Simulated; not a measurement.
**Ta2P: which structure is lowest**

Aim: relax 2 candidate structures of Ta2P by the same steps and rank them by energy.

Method: DFT PBE, scalar-relativistic, plane waves, PAW.

### 1 The system as given

The structure is hexagonal, space group P6/mmm (No. 191). Conventional cell: a = 4.252 Å, b = 4.252 Å, c = 2.991 Å, α = 90.00°, β = 90.00°, γ = 120.00°. Ta (site symmetry -6m2) is surrounded by 5 Ta at 2.45 to 2.99 Å and 6 P at 2.87 Å. P (site symmetry 6/mmm) is surrounded by 12 Ta at 2.87 Å.

As a file:

```
CELL_PARAMETERS angstrom
4.25206 0.00000 0.00000
-2.12603 3.68239 0.00000
0.00000 0.00000 2.99074
ATOMIC_POSITIONS crystal
Ta 0.33333 0.66667 0.50000
Ta 0.66667 0.33333 0.50000
P 0.00000 0.00000 0.00000
```

This is candidate A: TbCd2 type (P6/mmm, No. 191).

### 2 Quick check of gap, pressure and forces (candidate A)

The input, input.yaml:

```yaml
crystal:
  lattice:
    - [4.2520560948, 0.0, 0.0]
    - [-2.1260280474, 3.6823885964, 0.0]
    - [0.0, 0.0, 2.990744035]
  atoms:
    - { symbol: Ta, position: [0.3333333333, 0.6666666667, 0.5] }
    - { symbol: Ta, position: [0.6666666667, 0.3333333333, 0.5] }
    - { symbol: P, position: [0.0, 0.0, 0.0] }
basis:
  ecutwfc: 420
kpoints:
  mp_grid: { grid: [6, 6, 6] }
hamiltonian:
  xc: pbe
scf:
  occupations: { method: gaussian, width: 0.1 }
  lower_state_search: "off"
output:
  forces: true
  stress: true
  eigenvalues: true
```

On the command line:

```console
$ dft run input.yaml --threads 1 --pin off --max-ram 2560MiB --backend cpu --events-out ev --progress --plain --runs-dir out
```

The log of the run (excerpt; [...] marks lines left out):

```text
[...]
SCF converged after 6 iterations
Free energy (F): -20617.281392 eV
[...]
E sigma→0 (E₀):  -20617.273019 eV
Entropy (-TS):   -0.016746 eV (-5.582 meV/atom)
Fermi energy:    18.542123 eV
[...]
--- Forces (eV/Å), atoms counted from 1 ---
  atom   1  Ta     0.00000000    -0.00000000     0.00000000
  atom   2  Ta     0.00000000     0.00000000    -0.00000000
  atom   3  P     -0.00000000     0.00000000     0.00000000
[...]
--- Stress (GPa, compression-positive) ---
       34.579500      -0.000000       0.000000
       -0.000000      34.579500       0.000000
        0.000000       0.000000       2.012805
  P = ⅓ Tr σ = 23.7239 GPa (237.239 kbar)
--- Band table (eV; the first three rows and the last of 28) ---
  k-point 0: bands = ["-49.0891", "-48.6387", "-16.5822", "-16.5822", "-15.4752", "-14.9644", "-14.7215", "-14.7215", "5.2963", "13.7058", "13.7058", "14.6355", "17.8318", "18.2214", "18.8885", "18.8885", "19.3643", "19.3643", "19.9173", "22.5963"]
[...]
```

It took 2.2 s on 1 thread of Arm Neoverse V1, shared host; peak memory 0.3 GiB.

The probe gives pressure 23.7 GPa, largest force 0.00 eV/Å, gap on this mesh none (metal). With stress or forces this large, a rough relaxation on a coarse mesh goes ahead of the careful one.

### 3 A loose first relaxation (candidate A)

Changes to input.yaml since step 2:

```diff
@@ -22 +22,6 @@
   eigenvalues: true
+relax:
+  adjacent_minimum: "off"
+  f_tol: 0.04
+  max_steps: 70
+  cell: { stress_tol: 0.4 }
```

On the command line:

```console
$ dft run input.yaml --threads 1 --pin off --max-ram 2560MiB --backend cpu --events-out ev --progress --plain --runs-dir out
```

The log of the run:

```text
Warning: RAYON_NUM_THREADS=1 ignored (pool sized by the plan → 1); use --threads N
Engine: dft, aarch64-unknown-linux-gnu
Pseudopotentials: kind: paw
Pseudopotential: Ta, paw, valence charge 13, recommended cutoff 420 eV (normal), Ta.paw
Pseudopotential: P, paw, valence charge 5, recommended cutoff 420 eV (normal), P.paw
Functional definition: PBE
  parameter kappa = 0.804
  parameter beta = 0.06672455060314922
  exchange = pbe_x(kappa = kappa, mu = beta*pi^2/3)
  correlation = pbe_c(beta = beta)
Crystal: 3 atoms, lattice volume = 46.828 Å³
Basis set: ecut = 420 eV, 915 PW (Γ), exchange–correlation on 60×60×40 points (8 copies of the dense FFT grid, shifted against one another)
Bands: 20, of which v1, the nominal top of the filled ones, is band 16 counted from 1 (15 counted from 0)
Symmetry: 24 space group operations
Space group: P6/mmm (ITA 191), of the structure as read, at distance tolerance 3.6e-5 Å
k-points: 28 of 216
Non-local potential: Ta, projectors of the file, l = 0: 3, l = 1: 2, l = 2: 2, l = 3: 1
Non-local potential: P, projectors of the file, l = 0: 2, l = 1: 2, l = 2: 2
PAW form: soft (Blöchl's): semilocal exchange-correlation on the pseudo side does not see the compensation charge
PAW one-centre angular grid: Ta, 590 points (default); XC on 64 Gauss nodes
PAW one-centre angular grid: P, 110 points (default); XC on 64 Gauss nodes
Initial density: superposition of atomic densities (neutral atoms: chi_scale 0, normalization atom), corrected by the library's trained network
Initial wavefunctions: pseudopotential atomic-orbital guess
Functional: x = pbe(κ = 0.804, μ = 0.2195149727645171), c = pbe(β = 0.06672455060314922)
SCF iter   1: F=—  HF=-20617.318287 eV  |F-HF|=—  |Δ(HF+E_count)|=         —  Δρ=1.30e-2  dr2=1.66e-1  ethr=1.77e-3  ⟨swp⟩=5.1  Hψ=2717  notcnv=0
preconditioner: auto → none  [metal: Δε(μ)=0.030 eV  Ē_g=6.341 eV  σ=0.100 eV  W_gap=0.17  n_scr=8 (ndim 8)  ℏωp=21.0 eV  f_vac=0.000  D(μ)=2.99/eV (n_scr^D=26)  sad-step TF]
SCF iter   2: F=—  HF=-20617.299440 eV  |F-HF|=—  |Δ(HF+E_count)|=   1.88e-2  Δρ=8.52e-3  dr2=8.07e-2  ethr=5.36e-4  ⟨swp⟩=1.0  Hψ=784  notcnv=0
SCF iter   3: F=—  HF=-20617.281438 eV  |F-HF|=—  |Δ(HF+E_count)|=   1.80e-2  Δρ=1.03e-3  dr2=2.81e-4  ethr=2.60e-4  ⟨swp⟩=2.0  Hψ=795  notcnv=0
SCF iter   4: F=—  HF=-20617.281405 eV  |F-HF|=—  |Δ(HF+E_count)|=   3.36e-5  Δρ=2.06e-4  dr2=2.16e-5  ethr=9.07e-7  ⟨swp⟩=2.0  Hψ=806  notcnv=0
SCF iter   5: F=—  HF=-20617.281392 eV  |F-HF|=—  |Δ(HF+E_count)|=   1.28e-5  Δρ=4.18e-5  dr2=9.17e-7  ethr=6.98e-8  ⟨swp⟩=2.1  Hψ=824  notcnv=0
SCF iter   6: F=-20617.281392 eV  HF=-20617.281392 eV  |F-HF|=1.09e-11  |Δ(HF+E_count)|=   1.73e-7  Δρ=7.17e-6  dr2=1.31e-8  ethr=3.23e-10  ⟨swp⟩=6.4  Hψ=2524  notcnv=0
SCF 1 converged in 6 iterations: F = -20617.281392 eV  dr2 = 1.31e-8
relax step   1: F+E_penalty+E_count = -20617.28139196 eV  Δ(F+E_penalty+E_count) = +0.000e0 eV  max|allowed force component| = 1.604e-16 eV/Å  Δτ_max = 0.0000 Å  P = +23.724 GPa  Ω = 46.828 Å³  (6 SCF iters, dr2 threshold 1.00e-7 eV, accepted)
Crystal: 3 atoms, lattice volume = 51.480 Å³
Basis set: ecut = 420 eV, 987 PW (Γ), exchange–correlation on 60×60×40 points (8 copies of the dense FFT grid, shifted against one another)
Initial density: handed on by an earlier stage of this run
Initial wavefunctions: those handed on with the density
iter 1 solved again at ethr=1.95e-4 eV; its pass at ethr=3.10e-3 eV (dr2=6.04e-2 eV) is discarded
SCF iter   1: F=—  HF=-20617.906297 eV  |F-HF|=—  |Δ(HF+E_count)|=         —  Δρ=8.37e-3  dr2=6.00e-2  ethr=1.95e-4  ⟨swp⟩=1.0  Hψ=3803  notcnv=0
preconditioner: auto → none  [metal: Δε(μ)=0.022 eV  Ē_g=5.811 eV  σ=0.100 eV  W_gap=0.12  n_scr=8 (ndim 8)  ℏωp=20.0 eV  f_vac=0.000  D(μ)=3.65/eV (n_scr^D=44)]
SCF iter   2: F=—  HF=-20617.893851 eV  |F-HF|=—  |Δ(HF+E_count)|=   1.24e-2  Δρ=2.87e-3  dr2=2.03e-3  ethr=1.94e-4  ⟨swp⟩=2.1  Hψ=725  notcnv=0
SCF iter   3: F=—  HF=-20617.894067 eV  |F-HF|=—  |Δ(HF+E_count)|=   2.16e-4  Δρ=1.11e-3  dr2=2.53e-4  ethr=6.56e-6  ⟨swp⟩=1.6  Hψ=601  notcnv=0
SCF iter   4: F=—  HF=-20617.894162 eV  |F-HF|=—  |Δ(HF+E_count)|=   9.54e-5  Δρ=9.01e-5  dr2=4.48e-6  ethr=8.16e-7  ⟨swp⟩=2.5  Hψ=756  notcnv=0
iter 5 did not close the SCF: its close was put off for the readings that it lacked (scf_convergence_deferred on its scf_iter line)
SCF iter   5: F=-20617.894162 eV  HF=-20617.894162 eV  |F-HF|=3.23e-9  |Δ(HF+E_count)|=   1.98e-7  Δρ=2.56e-5  dr2=1.45e-7  ethr=1.44e-8  ⟨swp⟩=2.0  Hψ=813  notcnv=0
SCF iter   6: F=-20617.894162 eV  HF=-20617.894162 eV  |F-HF|=1.27e-10  |Δ(HF+E_count)|=   3.69e-8  Δρ=2.40e-6  dr2=1.01e-9  ethr=4.67e-10  ⟨swp⟩=2.8  Hψ=2045  notcnv=0
SCF 2 converged in 6 iterations: F = -20617.894162 eV  dr2 = 1.01e-9
relax step   2: F+E_penalty+E_count = -20617.89416199 eV  Δ(F+E_penalty+E_count) = -6.128e-1 eV  max|allowed force component| = 1.480e-16 eV/Å  Δτ_max = 0.0000 Å  P = +4.177 GPa  Ω = 51.480 Å³  energy of the carried Pulay correction = -1.656e-3 eV  (6 SCF iters, dr2 threshold 3.00e-7 eV, accepted)
Crystal: 3 atoms, lattice volume = 51.590 Å³
iter 1 solved again at ethr=4.62e-4 eV; its pass at ethr=3.10e-3 eV (dr2=1.43e-1 eV) is discarded
SCF iter   1: F=—  HF=-20618.196761 eV  |F-HF|=—  |Δ(HF+E_count)|=         —  Δρ=1.32e-2  dr2=1.44e-1  ethr=4.62e-4  ⟨swp⟩=1.0  Hψ=3787  notcnv=0
preconditioner: auto → none  [metal: Δε(μ)=0.017 eV  Ē_g=5.772 eV  σ=0.100 eV  W_gap=0.09  n_scr=8 (ndim 8)  ℏωp=20.0 eV  f_vac=0.000  D(μ)=4.45/eV (n_scr^D=56)]
SCF iter   2: F=—  HF=-20618.156626 eV  |F-HF|=—  |Δ(HF+E_count)|=   4.01e-2  Δρ=3.09e-3  dr2=2.02e-3  ethr=4.62e-4  ⟨swp⟩=2.1  Hψ=880  notcnv=0
SCF iter   3: F=—  HF=-20618.156722 eV  |F-HF|=—  |Δ(HF+E_count)|=   9.66e-5  Δρ=1.35e-3  dr2=3.23e-4  ethr=6.51e-6  ⟨swp⟩=1.7  Hψ=675  notcnv=0
SCF iter   4: F=—  HF=-20618.156809 eV  |F-HF|=—  |Δ(HF+E_count)|=   8.69e-5  Δρ=1.42e-4  dr2=4.38e-6  ethr=1.04e-6  ⟨swp⟩=1.0  Hψ=560  notcnv=0
SCF iter   5: F=—  HF=-20618.156823 eV  |F-HF|=—  |Δ(HF+E_count)|=   1.42e-5  Δρ=1.97e-5  dr2=9.51e-8  ethr=1.41e-8  ⟨swp⟩=2.2  Hψ=810  notcnv=0
SCF iter   6: F=-20618.156823 eV  HF=-20618.156823 eV  |F-HF|=7.35e-10  |Δ(HF+E_count)|=   2.77e-8  Δρ=1.82e-6  dr2=1.29e-9  ethr=3.07e-10  ⟨swp⟩=2.1  Hψ=1976  notcnv=0
SCF 3 converged in 6 iterations: F = -20618.156823 eV  dr2 = 1.29e-9
relax step   3: F+E_penalty+E_count = -20618.15682328 eV  Δ(F+E_penalty+E_count) = -2.627e-1 eV  max|allowed force component| = 6.785e-17 eV/Å  Δτ_max = 0.0000 Å  P = +2.509 GPa  Ω = 51.590 Å³  energy of the carried Pulay correction = -1.712e-3 eV  (6 SCF iters, dr2 threshold 3.00e-7 eV, accepted)
Crystal: 3 atoms, lattice volume = 51.543 Å³
Basis set: ecut = 420 eV, 1023 PW (Γ), exchange–correlation on 60×60×40 points (8 copies of the dense FFT grid, shifted against one another)
iter 1 solved again at ethr=3.76e-4 eV; its pass at ethr=3.10e-3 eV (dr2=1.17e-1 eV) is discarded
SCF iter   1: F=—  HF=-20618.269434 eV  |F-HF|=—  |Δ(HF+E_count)|=         —  Δρ=1.12e-2  dr2=1.18e-1  ethr=3.76e-4  ⟨swp⟩=1.0  Hψ=3720  notcnv=0
preconditioner: auto → none  [metal: Δε(μ)=0.015 eV  Ē_g=5.868 eV  σ=0.100 eV  W_gap=0.08  n_scr=8 (ndim 8)  ℏωp=20.0 eV  f_vac=0.000  D(μ)=2.97/eV (n_scr^D=32)]
SCF iter   2: F=—  HF=-20618.231477 eV  |F-HF|=—  |Δ(HF+E_count)|=   3.80e-2  Δρ=3.09e-3  dr2=3.97e-3  ethr=3.76e-4  ⟨swp⟩=2.0  Hψ=849  notcnv=0
SCF iter   3: F=—  HF=-20618.230649 eV  |F-HF|=—  |Δ(HF+E_count)|=   8.28e-4  Δρ=8.77e-4  dr2=1.16e-4  ethr=1.28e-5  ⟨swp⟩=2.6  Hψ=1023  notcnv=0
SCF iter   4: F=—  HF=-20618.230703 eV  |F-HF|=—  |Δ(HF+E_count)|=   5.33e-5  Δρ=2.24e-4  dr2=7.87e-6  ethr=3.74e-7  ⟨swp⟩=1.9  Hψ=761  notcnv=0
iter 5 did not close the SCF: its close was put off for the readings that it lacked (scf_convergence_deferred on its scf_iter line)
SCF iter   5: F=-20618.230708 eV  HF=-20618.230708 eV  |F-HF|=5.25e-9  |Δ(HF+E_count)|=   5.85e-6  Δρ=1.52e-5  dr2=6.31e-8  ethr=2.54e-8  ⟨swp⟩=2.6  Hψ=827  notcnv=0
SCF iter   6: F=-20618.230708 eV  HF=-20618.230708 eV  |F-HF|=1.15e-9  |Δ(HF+E_count)|=   9.59e-9  Δρ=2.67e-6  dr2=2.35e-9  ethr=2.04e-10  ⟨swp⟩=2.4  Hψ=2163  notcnv=0
SCF 4 converged in 6 iterations: F = -20618.230708 eV  dr2 = 2.35e-9
relax step   4: F+E_penalty+E_count = -20618.23070841 eV  Δ(F+E_penalty+E_count) = -7.389e-2 eV  max|allowed force component| = 1.480e-16 eV/Å  Δτ_max = 0.0000 Å  P = +2.278 GPa  Ω = 51.543 Å³  energy of the carried Pulay correction = -1.717e-3 eV  (6 SCF iters, dr2 threshold 3.00e-7 eV, accepted)
Crystal: 3 atoms, lattice volume = 52.277 Å³
iter 1 solved again at ethr=5.48e-5 eV; its pass at ethr=3.10e-3 eV (dr2=1.70e-2 eV) is discarded
SCF iter   1: F=—  HF=-20618.247471 eV  |F-HF|=—  |Δ(HF+E_count)|=         —  Δρ=3.88e-3  dr2=1.61e-2  ethr=5.48e-5  ⟨swp⟩=1.0  Hψ=3380  notcnv=0
preconditioner: auto → none  [metal: Δε(μ)=0.035 eV  Ē_g=5.814 eV  σ=0.100 eV  W_gap=0.19  n_scr=8 (ndim 8)  ℏωp=19.9 eV  f_vac=0.000  D(μ)=3.59/eV (n_scr^D=44)]
SCF iter   2: F=—  HF=-20618.243046 eV  |F-HF|=—  |Δ(HF+E_count)|=   4.43e-3  Δρ=8.90e-4  dr2=2.92e-4  ethr=5.20e-5  ⟨swp⟩=2.1  Hψ=700  notcnv=0
SCF iter   3: F=—  HF=-20618.243009 eV  |F-HF|=—  |Δ(HF+E_count)|=   3.63e-5  Δρ=3.20e-4  dr2=1.99e-5  ethr=9.41e-7  ⟨swp⟩=2.3  Hψ=850  notcnv=0
SCF iter   4: F=—  HF=-20618.243018 eV  |F-HF|=—  |Δ(HF+E_count)|=   8.22e-6  Δρ=5.05e-5  dr2=5.51e-7  ethr=6.43e-8  ⟨swp⟩=2.4  Hψ=759  notcnv=0
iter 5 did not close the SCF: its close was put off for the readings that it lacked (scf_convergence_deferred on its scf_iter line)
SCF iter   5: F=-20618.243018 eV  HF=-20618.243018 eV  |F-HF|=2.34e-9  |Δ(HF+E_count)|=   3.40e-7  Δρ=6.29e-6  dr2=1.10e-8  ethr=1.78e-9  ⟨swp⟩=2.0  Hψ=733  notcnv=0
SCF iter   6: F=-20618.243018 eV  HF=-20618.243018 eV  |F-HF|=9.09e-11  |Δ(HF+E_count)|=   3.91e-9  Δρ=1.06e-6  dr2=2.73e-10  ethr=3.53e-11  ⟨swp⟩=1.8  Hψ=1799  notcnv=0
SCF 5 converged in 6 iterations: F = -20618.243018 eV  dr2 = 2.73e-10
relax step   5: F+E_penalty+E_count = -20618.24301800 eV  Δ(F+E_penalty+E_count) = -1.231e-2 eV  max|allowed force component| = 7.401e-17 eV/Å  Δτ_max = 0.0000 Å  P = +0.160 GPa  Ω = 52.277 Å³  energy of the carried Pulay correction = -1.956e-3 eV  (6 SCF iters, dr2 threshold 3.00e-7 eV, accepted)
Crystal: 3 atoms, lattice volume = 52.370 Å³
iter 1 solved again at ethr=9.72e-7 eV; its pass at ethr=3.10e-3 eV (dr2=3.01e-4 eV) is discarded
SCF iter   1: F=—  HF=-20618.244143 eV  |F-HF|=—  |Δ(HF+E_count)|=         —  Δρ=8.30e-4  dr2=4.95e-4  ethr=9.72e-7  ⟨swp⟩=2.5  Hψ=3299  notcnv=0
eigensolver tolerance schedule calibrated: the retry pair's looser diagonalisation under-reported the residual by θ = 0.39 (0.11/decade); ethr = c·dr2/N_el runs at the constant in force after the calibration composes with the one it found (an armed cap, an earlier calibration), c = 8.0e-2
preconditioner: auto → none  [metal: Δε(μ)=0.043 eV  Ē_g=5.796 eV  σ=0.100 eV  W_gap=0.24  n_scr=8 (ndim 8)  ℏωp=19.9 eV  f_vac=0.000  D(μ)=3.15/eV (n_scr^D=32)]
SCF iter   2: F=—  HF=-20618.243969 eV  |F-HF|=—  |Δ(HF+E_count)|=   1.74e-4  Δρ=2.10e-4  dr2=1.49e-5  ethr=9.72e-7  ⟨swp⟩=2.6  Hψ=941  notcnv=0
SCF iter   3: F=—  HF=-20618.243967 eV  |F-HF|=—  |Δ(HF+E_count)|=   1.31e-6  Δρ=6.64e-5  dr2=6.77e-7  ethr=3.86e-8  ⟨swp⟩=2.4  Hψ=816  notcnv=0
iter 4 did not close the SCF: its close was put off for the readings that it lacked (scf_convergence_deferred on its scf_iter line)
SCF iter   4: F=-20618.243968 eV  HF=-20618.243968 eV  |F-HF|=5.46e-9  |Δ(HF+E_count)|=   4.34e-7  Δρ=1.05e-5  dr2=2.63e-8  ethr=1.75e-9  ⟨swp⟩=2.7  Hψ=931  notcnv=0
iter 5 did not close the SCF: its close was put off for the readings that it lacked (scf_convergence_deferred on its scf_iter line)
SCF iter   5: F=-20618.243968 eV  HF=-20618.243968 eV  |F-HF|=2.91e-11  |Δ(HF+E_count)|=   1.35e-8  Δρ=1.11e-6  dr2=3.94e-10  ethr=6.81e-11  ⟨swp⟩=2.0  Hψ=758  notcnv=0
SCF iter   6: F=-20618.243968 eV  HF=-20618.243968 eV  |F-HF|=3.64e-12  |Δ(HF+E_count)|=  8.73e-11  Δρ=1.63e-7  dr2=7.08e-12  ethr=1.02e-12  ⟨swp⟩=1.0  Hψ=1547  notcnv=0
SCF 6 converged in 6 iterations: F = -20618.243968 eV  dr2 = 7.08e-12
relax step   6: F+E_penalty+E_count = -20618.24396767 eV  Δ(F+E_penalty+E_count) = -9.497e-4 eV  max|allowed force component| = 1.342e-16 eV/Å  Δτ_max = 0.0000 Å  P = -0.097 GPa  Ω = 52.370 Å³  energy of the carried Pulay correction = -1.989e-3 eV  (6 SCF iters, dr2 threshold 3.00e-7 eV, accepted)
Basis set: ecut = 420 eV, 1023 PW (Γ), exchange–correlation on 64×64×40 points (8 copies of the dense FFT grid, shifted against one another)
Initial wavefunctions: pseudopotential atomic-orbital guess (no wavefunctions were taken with the density)
iter 1 solved again at ethr=8.18e-8 eV; its pass at ethr=3.10e-3 eV (dr2=2.54e-5 eV) is discarded
SCF iter   1: F=—  HF=-20618.250824 eV  |F-HF|=—  |Δ(HF+E_count)|=         —  Δρ=6.48e-4  dr2=1.58e-5  ethr=8.18e-8  ⟨swp⟩=3.1  Hψ=4159  notcnv=0
preconditioner: auto → none  [metal: Δε(μ)=0.044 eV  Ē_g=5.796 eV  σ=0.100 eV  W_gap=0.25  n_scr=8 (ndim 8)  ℏωp=19.9 eV  f_vac=0.000  D(μ)=3.18/eV (n_scr^D=32)]
SCF iter   2: F=—  HF=-20618.251013 eV  |F-HF|=—  |Δ(HF+E_count)|=   1.88e-4  Δρ=3.21e-4  dr2=3.46e-6  ethr=5.09e-8  ⟨swp⟩=1.1  Hψ=605  notcnv=0
SCF iter   3: F=—  HF=-20618.251072 eV  |F-HF|=—  |Δ(HF+E_count)|=   5.91e-5  Δρ=1.62e-5  dr2=6.45e-8  ethr=1.11e-8  ⟨swp⟩=2.4  Hψ=925  notcnv=0
SCF iter   4: F=—  HF=-20618.251073 eV  |F-HF|=—  |Δ(HF+E_count)|=   1.82e-6  Δρ=3.48e-6  dr2=1.68e-9  ethr=2.08e-10  ⟨swp⟩=2.1  Hψ=756  notcnv=0
iter 5 did not close the SCF: its close was put off for the readings that it lacked (scf_convergence_deferred on its scf_iter line)
SCF iter   5: F=-20618.251073 eV  HF=-20618.251073 eV  |F-HF|=2.91e-11  |Δ(HF+E_count)|=   3.89e-9  Δρ=5.86e-7  dr2=5.72e-11  ethr=5.43e-12  ⟨swp⟩=2.2  Hψ=808  notcnv=0
SCF iter   6: F=-20618.251073 eV  HF=-20618.251073 eV  |F-HF|=3.64e-12  |Δ(HF+E_count)|=  5.09e-11  Δρ=7.45e-8  dr2=1.88e-12  ethr=1.00e-12  ⟨swp⟩=2.0  Hψ=1649  notcnv=0
SCF 7 converged in 6 iterations: F = -20618.251073 eV  dr2 = 1.88e-12
relax step   7: F+E_penalty+E_count = -20618.25107348 eV  Δ(F+E_penalty+E_count) = -7.106e-3 eV  max|allowed force component| = 1.342e-16 eV/Å  Δτ_max = 0.0000 Å  P = +0.021 GPa  Ω = 52.370 Å³  stress off target by 9.81e-2 GPa  SCF on the basis re-selected at this cell (its energy is not comparable with the rows above)  (6 SCF iters)
basis re-selected at this cell: Δ(F+E_penalty+E_count) = -7.106e-3 eV, ΔP = +0.118 GPa vs the last step (what re-selecting the basis moved, of the pressure what is left beyond the Pulay correction that the steps carried, after the strain that the cell walked since its last selection, with what the two solves' SCF thresholds leave and, on support functions, any second-order correction that the steps lacked; it is no measure of the basis error at this ecutwfc). The dense FFT grid was sized anew with the basis: this SCF ran on 32×32×20 points, the steps before it on 30×30×20, so part of this shift can come from that change (see relax.cell in the input reference). This SCF's stress stands 9.81e-2 GPa from its target on what of the cell is left free (relax.cell.stress_tol is 4.00e-1 GPa) and its largest allowed force component is 1.34e-16 eV/Å (relax.f_tol is 4.00e-2 eV/Å): within both
SCF converged after 6 iterations
Free energy (F): -20618.251073 eV
Harris-Foulkes:  -20618.251073 eV  (|F-HF|=3.64e-12)
Internal energy: -20618.235171 eV  (E = F + TS)
E sigma→0 (E₀):  -20618.243122 eV
Entropy (-TS):   -0.015903 eV (-5.301 meV/atom)
Fermi energy:    16.304718 eV
--- Per-component energies (eV) ---
  E_band       = -231.452252
  E_kinetic    = 802.072764
  E_local      = -1431.316283  (includes V_loc(G=0)·N_el)
  E_nonlocal   = 65.270181
  E_hartree    = 517.132046
  E_xc         = -497.589077
  E_vxc        = -467.983000  (∫ρ·V_xc dr)
  E_paw        = -17362.953615  (= ΣΔE_a)
  E_vpaw       = -233.760312  (= ΣTr[D̂ρ^β])
  E_aug_tail   = 0.000316  (compensation charges beyond the density's cutoff)
  E_ewald      = -2710.851502
  E_smearing   = -0.015903  (= −TS)
  E_closure    = -0.000000  (closes the sum)
  Σ components = -20618.251073   (vs F -20618.251073, Δ=0.00e0)
--- Forces (eV/Å), atoms counted from 1 ---
  atom   1  Ta     0.00000000     0.00000000    -0.00000000
  atom   2  Ta     0.00000000     0.00000000     0.00000000
  atom   3  P      0.00000000    -0.00000000     0.00000000
  max |Σ_I F_I| component: 2.10e-30 eV/Å
--- Stress (GPa, compression-positive) ---
        0.081234      -0.000000      -0.000000
        0.000000       0.081234       0.000000
       -0.000000       0.000000      -0.098133
  P = ⅓ Tr σ = 0.0214 GPa (0.214 kbar)
--- Band table (eV; the first three rows and the last of 28) ---
  k-point 0: bands = ["-51.2722", "-51.1241", "-18.2522", "-18.2522", "-17.3945", "-17.3945", "-17.2777", "-17.0970", "3.3721", "11.2863", "11.2863", "12.1715", "14.2815", "15.0111", "15.8453", "15.8453", "19.1336", "19.1336", "19.9641", "20.5324"]
  k-point 1: bands = ["-51.2510", "-51.1037", "-18.2147", "-18.2147", "-17.5919", "-17.3848", "-17.3653", "-17.3653", "3.9222", "11.6516", "11.6516", "13.4283", "14.5927", "15.2853", "15.2853", "15.8616", "17.6519", "17.6519", "17.8462", "19.4002"]
  k-point 2: bands = ["-51.2083", "-51.0626", "-18.1824", "-18.1386", "-18.1386", "-17.9293", "-17.3061", "-17.3061", "5.4541", "11.7108", "12.6288", "12.6288", "13.7773", "13.7773", "16.1883", "17.1316", "17.1316", "17.4299", "17.4299", "18.0641"]
  k-point 27: bands = ["-51.1149", "-51.1149", "-18.3248", "-18.3248", "-18.2057", "-17.6940", "-17.6940", "-17.1607", "6.7419", "10.2575", "12.1065", "12.1065", "14.4555", "15.1867", "15.1867", "16.2359", "18.0056", "18.0056", "18.3544", "19.1281"]
--- Relaxed structure (6 steps of the walk, 6 accepted, 1 SCFs on fresh bases) ---
  F+E_penalty+E_count = -20618.25107348 eV   max|allowed force component| = 1.342e-16 eV/Å   (the final SCF, on the basis selected at the relaxed cell)
  cell:  # Å, volume = 52.3702 Å³
    - [4.69368545038705, 9.0878994456999e-34, 0.0]
    - [-2.346842725193525, 4.0648508374085885, 1.4757618126621428e-18]
    - [0.0, 1.1985768809427186e-18, 2.74489268117924]
  atoms:
    - { symbol: Ta, position: [0.33333333333333337, 0.6666666666666667, 0.5000000000000001] }
    - { symbol: Ta, position: [0.6666666666666667, 0.33333333333333337, 0.5000000000000001] }
    - { symbol: P, position: [7.218127302044141e-35, -4.939548851907396e-35, -4.636507688359277e-69] }
```

It took 14 s on 1 thread of Arm Neoverse V1, shared host; peak memory 0.32 GiB.

The steps of the relaxation:

```
step  E - E(step 1) (eV/cell)  largest force component (eV/Å)  pressure (GPa)  volume (Å³)
   1                   0.0000                          0.0000           23.72        46.83
   2                  -0.6128                          0.0000            4.18        51.48
   3                  -0.8754                          0.0000            2.51        51.59
   4                  -0.9493                          0.0000            2.28        51.54
   5                  -0.9616                          0.0000            0.16        52.28
   6                  -0.9626                          0.0000           -0.10        52.37
   7                  -0.9697                          0.0000            0.02        52.37
```

Step 1 is the start. Step 7 repeats the geometry before it on a plane-wave basis chosen anew for that cell, so its energy need not be comparable with the rows above.

|  | before | after | change |
| --- | --- | --- | --- |
| a (Å) | 4.252 | 4.694 | +10.4 % |
| b (Å) | 4.252 | 4.694 | +10.4 % |
| c (Å) | 2.991 | 2.745 | -8.2 % |
| volume (Å³/atom) | 15.61 | 17.46 | +11.8 % |
| shortest distance (Å) | 2.455 | 2.710 | +10.4 % |
| space group (0.01 Å) | P6/mmm | P6/mmm | same |

The run keeps the 24 symmetry operations of the start, so it could not have lowered the symmetry.

(Continued in part 2 of 3.)
